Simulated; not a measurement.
# B3I2: one candidate structure, part 2 of 2

Aim: relax B3I2 from this start, anti-A-type sesquioxide type (P-3m1, No. 164), and see where it ends.

DFT PBE, scalar-relativistic, plane waves, PAW. Earlier steps stand in the parts before.

## (4) Changed: occupations.method tetrahedron_uncorrected, width left out

input.yaml reads:

```yaml
crystal:
  lattice:
    - [4.5392068691, 0.0, 0.0]
    - [-2.2696034346, 3.9310684617, 0.0]
    - [0.0, 0.0, 5.8466959456]
  atoms:
    - { symbol: B, position: [0.0, 0.0, 0.0] }
    - { symbol: B, position: [0.3333333333, 0.6666666667, 0.8277426733] }
    - { symbol: B, position: [0.6666666667, 0.3333333333, 0.1722573267] }
    - { symbol: I, position: [0.3333333333, 0.6666666667, 0.220869818] }
    - { symbol: I, position: [0.6666666667, 0.3333333333, 0.779130182] }
basis:
  ecutwfc: 420
kpoints:
  mp_grid: { grid: [12, 12, 6] }
hamiltonian:
  xc: pbe
scf:
  occupations: { method: tetrahedron_uncorrected }
output:
  forces: true
  eigenvalues: true
  stress: true
```

Launch:

```bash
$ dft run input.yaml --threads 1 --pin off --max-ram 2560MiB --backend cpu --events-out ev --progress --plain --runs-dir out
```

Standard output (excerpt; [...] marks lines left out):

```text
Warning: RAYON_NUM_THREADS=1 ignored (pool sized by the plan → 1); use --threads N
[...]
Pseudopotentials: kind: paw
Pseudopotential: B, paw, valence charge 3, recommended cutoff 420 eV (normal), B.paw
Pseudopotential: I, paw, valence charge 17, recommended cutoff 420 eV (normal), I.paw
Functional definition: PBE
[...]
Crystal: 5 atoms, lattice volume = 104.328 Å³
Basis set: ecut = 420 eV, 2029 PW (Γ), exchange–correlation on 64×64×80 points (8 copies of the dense FFT grid, shifted against one another)
Bands: 27, of which v1, the nominal top of the filled ones, is band 22 counted from 1 (21 counted from 0)
Symmetry: 12 space group operations
Space group: P-3m1 (ITA 164), of the structure as read, at distance tolerance 4.7e-5 Å
k-points: 100 of 864
[...]
SCF iter   1: F=—  HF=-15482.748230 eV  |F-HF|=—  |Δ(HF+E_count)|=         —  Δρ=5.96e-3  dr2=1.22e-1  ethr=1.77e-3  ⟨swp⟩=6.8  Hψ=13053  notcnv=0
[...]
SCF iter   9: F=-15482.723270 eV  HF=-15482.723270 eV  |F-HF|=1.82e-8  |Δ(HF+E_count)|=   4.13e-7  Δρ=3.06e-6  dr2=1.23e-8  ethr=2.33e-10  ⟨swp⟩=6.8  Hψ=10264  notcnv=0
[...]
SCF converged after 9 iterations
Free energy (F): -15482.723270 eV
[...]
E sigma→0 (E₀):  -15482.723270 eV
Fermi energy:    8.243227 eV
[...]
--- Forces (eV/Å), atoms counted from 1 ---
  atom   1  B     -0.00000000    -0.00000000     0.00000000
  atom   2  B      0.00000000    -0.00000000    -0.05996895
  atom   3  B     -0.00000000     0.00000000     0.05996895
  atom   4  I      0.00000000     0.00000000     0.07571787
  atom   5  I     -0.00000000     0.00000000    -0.07571787
[...]
--- Stress (GPa, compression-positive) ---
        0.272921       0.000000      -0.000000
        0.000000       0.272921      -0.000000
       -0.000000      -0.000000       0.477721
  P = ⅓ Tr σ = 0.3412 GPa (3.412 kbar)
--- Band table (eV; the first three rows and the last of 100) ---
[... band rows left out ...]
[...]
```

It took 15 s on 1 thread of Arm Neoverse V2, shared host; peak memory 0.47 GiB.

| run | ending | energy change | pressure (GPa) | gap (eV) | force (eV/Å) | cycles | time |
| --- | --- | --- | --- | --- | --- | --- | --- |
| step 3 | converged | 0 | 0.0 | 0.00 | 0.00 | - | 4.3 min |
| variant | converged | +6.8 meV/atom (σ→0) | 0.3 | 0.00 | 0.08 | 9 | 15 s |

Changing the smearing moves the energy by +6.8 meV/atom (σ→0 values), and the pressure goes from 0.0 to 0.3 GPa and the largest force goes from 0.00 to 0.08 eV/Å.

## (5) Results

What follows sums up all 2 parts. Changes of volume or cell count from the first structure of part 1.

Formation energies count from the elements, computed with the same settings in runs not shown here.

| quantity | value |
| --- | --- |
| cell | a = 4.539 Å, b = 4.539 Å, c = 5.847 Å, α = 90.00°, β = 90.00°, γ = 120.00° |
| space group | P-3m1 (No. 164) |
| volume | 20.87 Å³/atom |
| gap on the mesh | none (metal) |
| formation energy from the elements | +2.160 eV/atom |

What this shows: The space group stayed P-3m1, and from the first guess the volume went from 20.42 to 20.87 Å³/atom. The formation energy of +2.16 eV/atom is positive, so the elements lie lower than this structure; another structure of the compound can lie lower. The runs treat I without spin-orbit coupling. The final runs have no spin polarisation, so no magnetic state was tried and one may lie lower. Layers here are held mostly by dispersion, which this level lacks, so their spacing and the stiffness across them are unreliable there.
